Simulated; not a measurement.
# Si2H5N2OF: an energy map over angle H7–N1–Si2 and dihedral H7–N1–Si2–Si4

A grid of calculations on FH₅N₂OSi₂, SMILES N[SiH]1N[SiH](F)O1, to see where the energy is lowest and how it rises around there.

Computed with an electronic-structure code. Level: RKS PBE0-D4/def2-SVP.

### 1 Starting geometry

SMILES `N[SiH]1N[SiH](F)O1`, 11 atoms, charge 0, spin multiplicity 1.

Atoms are counted from 1 here; the program's logs count them from 0.

Angles: Si2–N1–H7 120.8°, Si2–N1–H8 121.5°, H7–N1–H8 112.1°, N1–Si2–N3 114.9°, N1–Si2–Si4 128.6°, N1–Si2–O6 118.8°, N1–Si2–H9 106.0°, N3–Si2–Si4 44.4°, N3–Si2–O6 87.2°, N3–Si2–H9 118.9°, Si4–Si2–O6 42.8°, Si4–Si2–H9 125.3°, O6–Si2–H9 110.9°, Si2–N3–Si4 90.4°, Si2–N3–H10 133.9°, Si4–N3–H10 135.6°, Si2–Si4–N3 45.2°, Si2–Si4–F5 124.6° and more.

Coordinates:

```
N     1.8616    0.8755   -0.3482
Si    0.1886    0.8465    0.0259
N    -0.3106   -0.4655    1.0926
Si   -1.4002   -1.0574   -0.1253
F    -1.0266   -2.5317   -0.7234
O    -0.9147    0.2034   -1.1401
H     2.3078    1.7308   -0.6843
H     2.3542    0.0362   -0.6609
H    -0.1771    2.2501    0.3883
H    -0.0212   -0.7706    2.0206
H    -2.8617   -1.1174    0.1547
```

This geometry comes from a loose relaxation at PBE in a small basis, which is not shown.

### 2 The minimum at this level

input.yaml reads:

```yaml
crystal:
  periodic: [false, false, false]
  atoms:
    - { symbol: "N", position_ang: [1.861599, 0.875532, -0.348189] }
    - { symbol: Si, position_ang: [0.188613, 0.846532, 0.025885] }
    - { symbol: "N", position_ang: [-0.310611, -0.465484, 1.092571] }
    - { symbol: Si, position_ang: [-1.40018, -1.057382, -0.125254] }
    - { symbol: F, position_ang: [-1.026644, -2.531709, -0.723392] }
    - { symbol: O, position_ang: [-0.91471, 0.203406, -1.140113] }
    - { symbol: H, position_ang: [2.307778, 1.730794, -0.684256] }
    - { symbol: H, position_ang: [2.354205, 0.036172, -0.660858] }
    - { symbol: H, position_ang: [-0.177134, 2.250075, 0.38831] }
    - { symbol: H, position_ang: [-0.021218, -0.770558, 2.020583] }
    - { symbol: H, position_ang: [-2.861688, -1.117378, 0.154703] }
basis:
  gaussian: { orbitals: def2-SVP }
hamiltonian:
  xc: pbe0
  dispersion: d4
output:
  forces: true
relax:
  f_tol: 0.003
  max_steps: 120
```

Launch:

```bash
$ dft run input.yaml --threads 1 --pin off --max-ram 2560MiB --backend cpu --events-out ev --progress --plain --runs-dir out
```

The log of the run, shortened:

```text
Warning: RAYON_NUM_THREADS=1 ignored (pool sized by the plan → 1); use --threads N
[...]
Functional definition: PBE0
[...]
1206 factors; integrals over basis functions are off by at most 4.8e-4 eV
[...]
mean field -23560.59385802 eV, -865.8358543382 hartree, gradient 4.8e-5 eV, S^2 0.000000; 0 other end points of the search recorded, 0 dependent functions left out
[...]
reference -23560.59388627 eV, -865.8358553765 hartree; 32, 32 occupied and 85, 85 virtual orbitals, 1206 factors
relax step   1: F+E_penalty+E_count = -23560.83273948 eV  Δ(F+E_penalty+E_count) = +0.000e0 eV  max|allowed force component| = 7.223e-1 eV/Å  Δτ_max = 0.0000 Å  (25 SCF iters, accepted)
[...]
relax step   6: F+E_penalty+E_count = -23560.86443439 eV  Δ(F+E_penalty+E_count) = -4.660e-5 eV  max|allowed force component| = 8.929e-3 eV/Å  Δτ_max = 0.0056 Å  (22 SCF iters, accepted)
[...]
relax step   7: F+E_penalty+E_count = -23560.86444086 eV  Δ(F+E_penalty+E_count) = -6.471e-6 eV  max|allowed force component| = 2.330e-3 eV/Å  Δτ_max = 0.0024 Å  (19 SCF iters, accepted)
1206 factors; integrals over basis functions are off by at most 4.5e-4 eV
mean field -23560.62389517 eV, -865.8369581832 hartree, gradient 5.0e-5 eV, S^2 0.000000; 1 other end points of the search recorded, 0 dependent functions left out
[...]
reference -23560.62392333 eV, -865.8369592177 hartree; 32, 32 occupied and 85, 85 virtual orbitals, 1206 factors
Total energy: -23560.86446901 eV, -865.8457991087 hartree
Atom 0 at     1.843774     0.869583    -0.362187 Å, force    -0.001485    -0.002164    -0.000596 eV/Å
Atom 1 at     0.186924     0.839292     0.020458 Å, force     0.002330     0.001657    -0.000282 eV/Å
Atom 2 at    -0.308235    -0.462923     1.079692 Å, force    -0.000659     0.001225     0.001506 eV/Å
Atom 3 at    -1.394450    -1.049329    -0.123668 Å, force    -0.000493    -0.000159     0.001321 eV/Å
Atom 4 at    -1.023340    -2.507967    -0.718350 Å, force     0.000172    -0.001624    -0.000797 eV/Å
Atom 5 at    -0.909471     0.198345    -1.124543 Å, force    -0.000670     0.000317    -0.002079 eV/Å
Atom 6 at     2.299008     1.720381    -0.668955 Å, force    -0.000531    -0.000398     0.000309 eV/Å
Atom 7 at     2.348655     0.037346    -0.643836 Å, force     0.000533     0.001869    -0.000043 eV/Å
Atom 8 at    -0.182590     2.229705     0.382941 Å, force     0.000214    -0.000993     0.000810 eV/Å
Atom 9 at    -0.017545    -0.764515     1.998722 Å, force    -0.000410    -0.000249    -0.000046 eV/Å
Atom 10 at    -2.842721    -1.109916     0.159717 Å, force     0.000998     0.000521    -0.000102 eV/Å
Dipole moment:     0.403218     0.200805     0.349640 e Å
```

Run time: 41 s. Hardware: 1 thread of Arm Neoverse V2, shared host; peak memory 0.28 GiB.

Along the way:

| step | energy from step 1 (eV) | largest force component (eV/Å) |
| --- | --- | --- |
| 1 | 0.0000 | 0.7223 |
| 2 | -0.0246 | 0.3578 |
| 3 | -0.0314 | 0.0219 |
| 4 | -0.0315 | 0.0162 |
| 5 | -0.0316 | 0.0231 |
| 6 | -0.0317 | 0.0089 |
| 7 | -0.0317 | 0.0023 |

Close pairs (by a distance rule), those that changed most:

| bond | before (Å) | after (Å) | change (Å) |
| --- | --- | --- | --- |
| Si2–O6 | 1.729 | 1.710 | -0.019 |
| Si4–O6 | 1.690 | 1.671 | -0.018 |
| Si2–Si4 | 2.484 | 2.467 | -0.017 |
| Si4–F5 | 1.634 | 1.618 | -0.016 |
| N3–Si4 | 1.738 | 1.724 | -0.014 |
| N1–Si2 | 1.715 | 1.701 | -0.014 |
| Si2–N3 | 1.763 | 1.750 | -0.013 |
| Si4–H11 | 1.489 | 1.477 | -0.012 |

### 3 The grid

First coordinate, angle H7–N1–Si2: 9 values from 96.4 to 146.4 °. Second coordinate, dihedral H7–N1–Si2–Si4: 10 values from −180 to 144 °, periodic.

Nothing else is relaxed (all other coordinates rigid). Energies count from the relaxed molecule at the same level. Points are written as (first, second).

Below, 3 of the grid's runs; all are launched alike.

### 4 Grid point (133.9°, −108°)

input.yaml reads:

```yaml
crystal:
  periodic: [false, false, false]
  atoms:
    - { symbol: "N", position_ang: [1.843774, 0.869583, -0.362187] }
    - { symbol: Si, position_ang: [0.186924, 0.839292, 0.020458] }
    - { symbol: "N", position_ang: [-0.308008, 1.957719, 1.272292] }
    - { symbol: Si, position_ang: [-0.8803, 0.648669, 2.23701] }
    - { symbol: F, position_ang: [-0.074447, 0.425303, 3.622543] }
    - { symbol: O, position_ang: [-0.400019, -0.407003, 1.033459] }
    - { symbol: H, position_ang: [2.478092, 1.592445, -0.678911] }
    - { symbol: H, position_ang: [2.348655, 0.037346, -0.643836] }
    - { symbol: H, position_ang: [-0.539841, 0.853317, -1.272908] }
    - { symbol: H, position_ang: [-0.226822, 2.957856, 1.387219] }
    - { symbol: H, position_ang: [-2.307659, 0.579378, 2.610257] }
basis:
  gaussian: { orbitals: def2-SVP }
hamiltonian:
  xc: pbe0
  dispersion: d4
output:
  forces: true
```

Launch:

```bash
$ dft run input.yaml --threads 1 --pin off --max-ram 2560MiB --backend cpu --events-out ev --progress --plain --runs-dir out
```

The log of the run, shortened:

```text
Warning: RAYON_NUM_THREADS=1 ignored (pool sized by the plan → 1); use --threads N
[...]
[... 1 set-up line as earlier in the session ...]
[...]
1129 factors; integrals over basis functions are off by at most 1.1e-3 eV
[...]
mean field -23560.18970034 eV, -865.8210018172 hartree, gradient 1.6e-5 eV, S^2 0.000000; 0 other end points of the search recorded, 0 dependent functions left out
[...]
reference -23560.18972927 eV, -865.8210028804 hartree; 32, 32 occupied and 85, 85 virtual orbitals, 1129 factors
Total energy: -23560.42917163 eV, -865.8298022248 hartree
Atom 0 at     1.843774     0.869583    -0.362187 Å, force     1.354355    -0.615905    -0.065539 eV/Å
Atom 1 at     0.186924     0.839292     0.020458 Å, force    -0.215969     0.273797    -0.055083 eV/Å
Atom 2 at    -0.308008     1.957719     1.272292 Å, force    -0.113009     0.155251    -0.180404 eV/Å
Atom 3 at    -0.880300     0.648669     2.237010 Å, force     0.141203     0.151771     0.074210 eV/Å
Atom 4 at    -0.074447     0.425303     3.622543 Å, force    -0.054828    -0.006118    -0.032904 eV/Å
Atom 5 at    -0.400019    -0.407003     1.033459 Å, force     0.362248    -0.069118    -0.373574 eV/Å
Atom 6 at     2.478092     1.592445    -0.678911 Å, force    -0.600622     0.703725     0.298104 eV/Å
Atom 7 at     2.348655     0.037346    -0.643836 Å, force    -0.413624    -0.556543     0.150695 eV/Å
Atom 8 at    -0.539841     0.853317    -1.272908 Å, force    -0.428402    -0.002369     0.139798 eV/Å
Atom 9 at    -0.226822     2.957856     1.387219 Å, force    -0.033564    -0.009279     0.051165 eV/Å
Atom 10 at    -2.307659     0.579378     2.610257 Å, force     0.002213    -0.025211    -0.006469 eV/Å
Dipole moment:     0.237088     0.465855    -0.416296 e Å
```

Wall time 5 s (1 thread of Arm Neoverse V2, shared host); peak memory 0.25 GiB.

On the map this point reads 10.0 kcal/mol.

### 5 Point (121.4°, 144°)

input.yaml reads:

```yaml
crystal:
  periodic: [false, false, false]
  atoms:
    - { symbol: "N", position_ang: [1.843774, 0.869583, -0.362187] }
    - { symbol: Si, position_ang: [0.186924, 0.839292, 0.020458] }
    - { symbol: "N", position_ang: [-0.348254, -0.577606, 0.897332] }
    - { symbol: Si, position_ang: [-1.452676, -0.963061, -0.368956] }
    - { symbol: F, position_ang: [-1.127486, -2.339249, -1.155944] }
    - { symbol: O, position_ang: [-0.929355, 0.392285, -1.195285] }
    - { symbol: H, position_ang: [2.298879, 1.720454, -0.668944] }
    - { symbol: H, position_ang: [2.348655, 0.037346, -0.643836] }
    - { symbol: H, position_ang: [-0.138884, 2.17908, 0.56818] }
    - { symbol: H, position_ang: [-0.066786, -1.008862, 1.766164] }
    - { symbol: H, position_ang: [-2.90203, -1.016452, -0.08969] }
basis:
  gaussian: { orbitals: def2-SVP }
hamiltonian:
  xc: pbe0
  dispersion: d4
output:
  forces: true
```

Launch:

```bash
$ dft run input.yaml --threads 1 --pin off --max-ram 2560MiB --backend cpu --events-out ev --progress --plain --runs-dir out
```

The log of the run, shortened:

```text
Warning: RAYON_NUM_THREADS=1 ignored (pool sized by the plan → 1); use --threads N
[...]
[... 1 set-up line as earlier in the session ...]
[...]
1130 factors; integrals over basis functions are off by at most 1.0e-3 eV
[...]
mean field -23560.61788730 eV, -865.8367373978 hartree, gradient 1.5e-5 eV, S^2 0.000000; 0 other end points of the search recorded, 0 dependent functions left out
[...]
reference -23560.61791543 eV, -865.8367384316 hartree; 32, 32 occupied and 85, 85 virtual orbitals, 1130 factors
Total energy: -23560.85850018 eV, -865.8455797580 hartree
Atom 0 at     1.843774     0.869583    -0.362187 Å, force     0.018602    -0.049799     0.046364 eV/Å
Atom 1 at     0.186924     0.839292     0.020458 Å, force    -0.006145     0.004337    -0.008678 eV/Å
Atom 2 at    -0.348254    -0.577606     0.897332 Å, force     0.070817     0.015165     0.028966 eV/Å
Atom 3 at    -1.452676    -0.963061    -0.368956 Å, force     0.000262     0.017406    -0.043490 eV/Å
Atom 4 at    -1.127486    -2.339249    -1.155944 Å, force    -0.001015    -0.002153     0.005850 eV/Å
Atom 5 at    -0.929355     0.392285    -1.195285 Å, force    -0.039976    -0.004362     0.006748 eV/Å
Atom 6 at     2.298879     1.720454    -0.668944 Å, force     0.021649     0.010285     0.037025 eV/Å
Atom 7 at     2.348655     0.037346    -0.643836 Å, force    -0.026240     0.008877    -0.052171 eV/Å
Atom 8 at    -0.138884     2.179080     0.568180 Å, force    -0.029298     0.003956    -0.033849 eV/Å
Atom 9 at    -0.066786    -1.008862     1.766164 Å, force    -0.011048    -0.000681     0.006569 eV/Å
Atom 10 at    -2.902030    -1.016452    -0.089690 Å, force     0.002392    -0.003031     0.006667 eV/Å
Dipole moment:     0.407734     0.123537     0.371900 e Å
```

Wall time 4.9 s (1 thread of Arm Neoverse V2, shared host); peak memory 0.25 GiB.

That is 0.14 kcal/mol from the zero.

### 6 Grid point (140.2°, 72°)

input.yaml reads:

```yaml
crystal:
  periodic: [false, false, false]
  atoms:
    - { symbol: "N", position_ang: [1.843774, 0.869583, -0.362187] }
    - { symbol: Si, position_ang: [0.186924, 0.839292, 0.020458] }
    - { symbol: "N", position_ang: [-0.76754, -0.305632, -0.896641] }
    - { symbol: Si, position_ang: [-1.749856, 0.974996, -1.502327] }
    - { symbol: F, position_ang: [-1.641223, 1.215082, -3.099058] }
    - { symbol: O, position_ang: [-0.82754, 2.05631, -0.622702] }
    - { symbol: H, position_ang: [2.557498, 1.514492, -0.678246] }
    - { symbol: H, position_ang: [2.348655, 0.037346, -0.643836] }
    - { symbol: H, position_ang: [0.101654, 0.810422, 1.501362] }
    - { symbol: H, position_ang: [-0.710298, -1.303239, -1.043537] }
    - { symbol: H, position_ang: [-3.197828, 0.99172, -1.211523] }
basis:
  gaussian: { orbitals: def2-SVP }
hamiltonian:
  xc: pbe0
  dispersion: d4
output:
  forces: true
```

Launch:

```bash
$ dft run input.yaml --threads 1 --pin off --max-ram 2560MiB --backend cpu --events-out ev --progress --plain --runs-dir out
```

The log of the run, shortened:

```text
Warning: RAYON_NUM_THREADS=1 ignored (pool sized by the plan → 1); use --threads N
[...]
[... 1 set-up line as earlier in the session ...]
[...]
1129 factors; integrals over basis functions are off by at most 1.1e-3 eV
[...]
mean field -23560.08912219 eV, -865.8173056383 hartree, gradient 1.4e-5 eV, S^2 0.000000; 0 other end points of the search recorded, 0 dependent functions left out
[...]
reference -23560.08915108 eV, -865.8173067003 hartree; 32, 32 occupied and 85, 85 virtual orbitals, 1129 factors
Total energy: -23560.32893888 eV, -865.8261187392 hartree
Atom 0 at     1.843774     0.869583    -0.362187 Å, force     1.589311    -0.332950    -0.707318 eV/Å
Atom 1 at     0.186924     0.839292     0.020458 Å, force    -0.084660     0.345917    -0.037056 eV/Å
Atom 2 at    -0.767540    -0.305632    -0.896641 Å, force     0.034382    -0.253647     0.188110 eV/Å
Atom 3 at    -1.749856     0.974996    -1.502327 Å, force     0.089469    -0.030872    -0.066387 eV/Å
Atom 4 at    -1.641223     1.215082    -3.099058 Å, force    -0.023987    -0.005704     0.036613 eV/Å
Atom 5 at    -0.827540     2.056310    -0.622702 Å, force     0.290780     0.042390     0.141785 eV/Å
Atom 6 at     2.557498     1.514492    -0.678246 Å, force    -0.763705     1.197516     0.312285 eV/Å
Atom 7 at     2.348655     0.037346    -0.643836 Å, force    -0.724248    -0.896662     0.175893 eV/Å
Atom 8 at     0.101654     0.810422     1.501362 Å, force    -0.331639    -0.068142    -0.021615 eV/Å
Atom 9 at    -0.710298    -1.303239    -1.043537 Å, force    -0.076324    -0.005025    -0.019417 eV/Å
Atom 10 at    -3.197828     0.991720    -1.211523 Å, force     0.000621     0.007179    -0.002893 eV/Å
Dipole moment:     0.381182    -0.521065     0.093956 e Å
```

It took 5 s on 1 thread of Arm Neoverse V2, shared host; peak memory 0.25 GiB.

That is 12.3 kcal/mol from the zero.

### 7 Energy over the grid

90 points were computed. Energies in kcal/mol, from the relaxed molecule at the same level:

| dihedral H7–N1–Si2–Si4 (°) ↓, angle H7–N1–Si2 (°) → | 96.4 | 102.7 | 108.9 | 115.2 | 121.4 | 127.7 | 133.9 | 140.2 | 146.4 |
| --- | --- | --- | --- | --- | --- | --- | --- | --- | --- |
| 144 | 10.6 | 6.0 | 2.8 | 0.8 | 0.1 | 0.8 | 2.6 | 5.8 | 10.2 |
| 108 | 14.5 | 9.8 | 6.5 | 4.4 | 3.6 | 4.1 | 5.8 | 8.8 | 13.0 |
| 72 | 18.1 | 13.5 | 10.2 | 8.1 | 7.3 | 7.8 | 9.4 | 12.3 | 16.5 |
| 36 | 16.5 | 11.8 | 8.6 | 6.6 | 5.9 | 6.4 | 8.2 | 11.3 | 15.6 |
| 0 | 12.8 | 8.1 | 4.7 | 2.7 | 2.0 | 2.6 | 4.4 | 7.6 | 12.1 |
| −36 | 11.7 | 7.1 | 3.9 | 1.9 | 1.2 | 1.7 | 3.5 | 6.6 | 10.9 |
| −72 | 15.0 | 10.5 | 7.4 | 5.4 | 4.6 | 5.1 | 6.7 | 9.6 | 13.7 |
| −108 | 17.9 | 13.4 | 10.3 | 8.4 | 7.8 | 8.3 | 10.0 | 13.0 | 17.1 |
| −144 | 16.1 | 11.5 | 8.4 | 6.6 | 6.0 | 6.7 | 8.6 | 11.8 | 16.1 |
| −180 | 11.7 | 7.2 | 4.0 | 2.1 | 1.6 | 2.3 | 4.2 | 7.5 | 12.0 |

The dipole moment (D) at each point:

```csv
"dihedral H7–N1–Si2–Si4 (°) ↓, angle H7–N1–Si2 (°) →",96.4,102.7,108.9,115.2,121.4,127.7,133.9,140.2,146.4
144,2.51,2.57,2.62,2.67,2.72,2.76,2.81,2.85,2.90
108,2.45,2.50,2.56,2.62,2.70,2.78,2.86,2.95,3.05
72,2.60,2.64,2.69,2.76,2.84,2.93,3.03,3.13,3.25
36,2.93,2.96,3.01,3.06,3.13,3.20,3.28,3.37,3.47
0,3.28,3.31,3.34,3.38,3.43,3.48,3.53,3.59,3.66
−36,3.44,3.48,3.51,3.54,3.56,3.59,3.61,3.64,3.66
−72,3.38,3.42,3.45,3.47,3.48,3.49,3.48,3.47,3.45
−108,3.17,3.21,3.24,3.25,3.25,3.23,3.21,3.18,3.14
−144,2.94,2.98,3.01,3.02,3.02,3.00,2.98,2.94,2.90
−180,2.72,2.77,2.81,2.83,2.85,2.85,2.85,2.84,2.83
```

Energy (kcal/mol) at eleven even steps along the easiest path on the interpolated surface, from (121.4°, 144°): 0.0, 0.7, 2.7, 4.6, 6.8, 7.5, 6.7, 5.2, 3.0, 1.6, 0.9.

### 8 Results

| quantity | value |
| --- | --- |
| lowest point | (121.4°, 144°), 0.14 kcal/mol |
| highest computed point | (96.4°, 72°), 18.0 kcal/mol above the lowest |
| dipole moment (D) | 2.45 at (96.4°, 108°) to 3.66 at (146.4°, −36°); 2.72 at the lowest point |
| time for the whole task | 8.6 min on 1 thread, shared host |

In words: The lowest computed point is at (121.4°, 144°), 0.14 kcal/mol from the relaxed molecule at the same level. There is a further well near (121.4°, −36°) (1.1 kcal/mol above the lowest at that grid point). The highest computed point, (96.4°, 72°), lies 18.0 kcal/mol above the lowest. On the interpolated surface the easiest way out of the lowest well to the well at (121.4°, −36°) passes a barrier of about 7.5 kcal/mol. Round the minimum the two coordinates are nearly uncoupled.
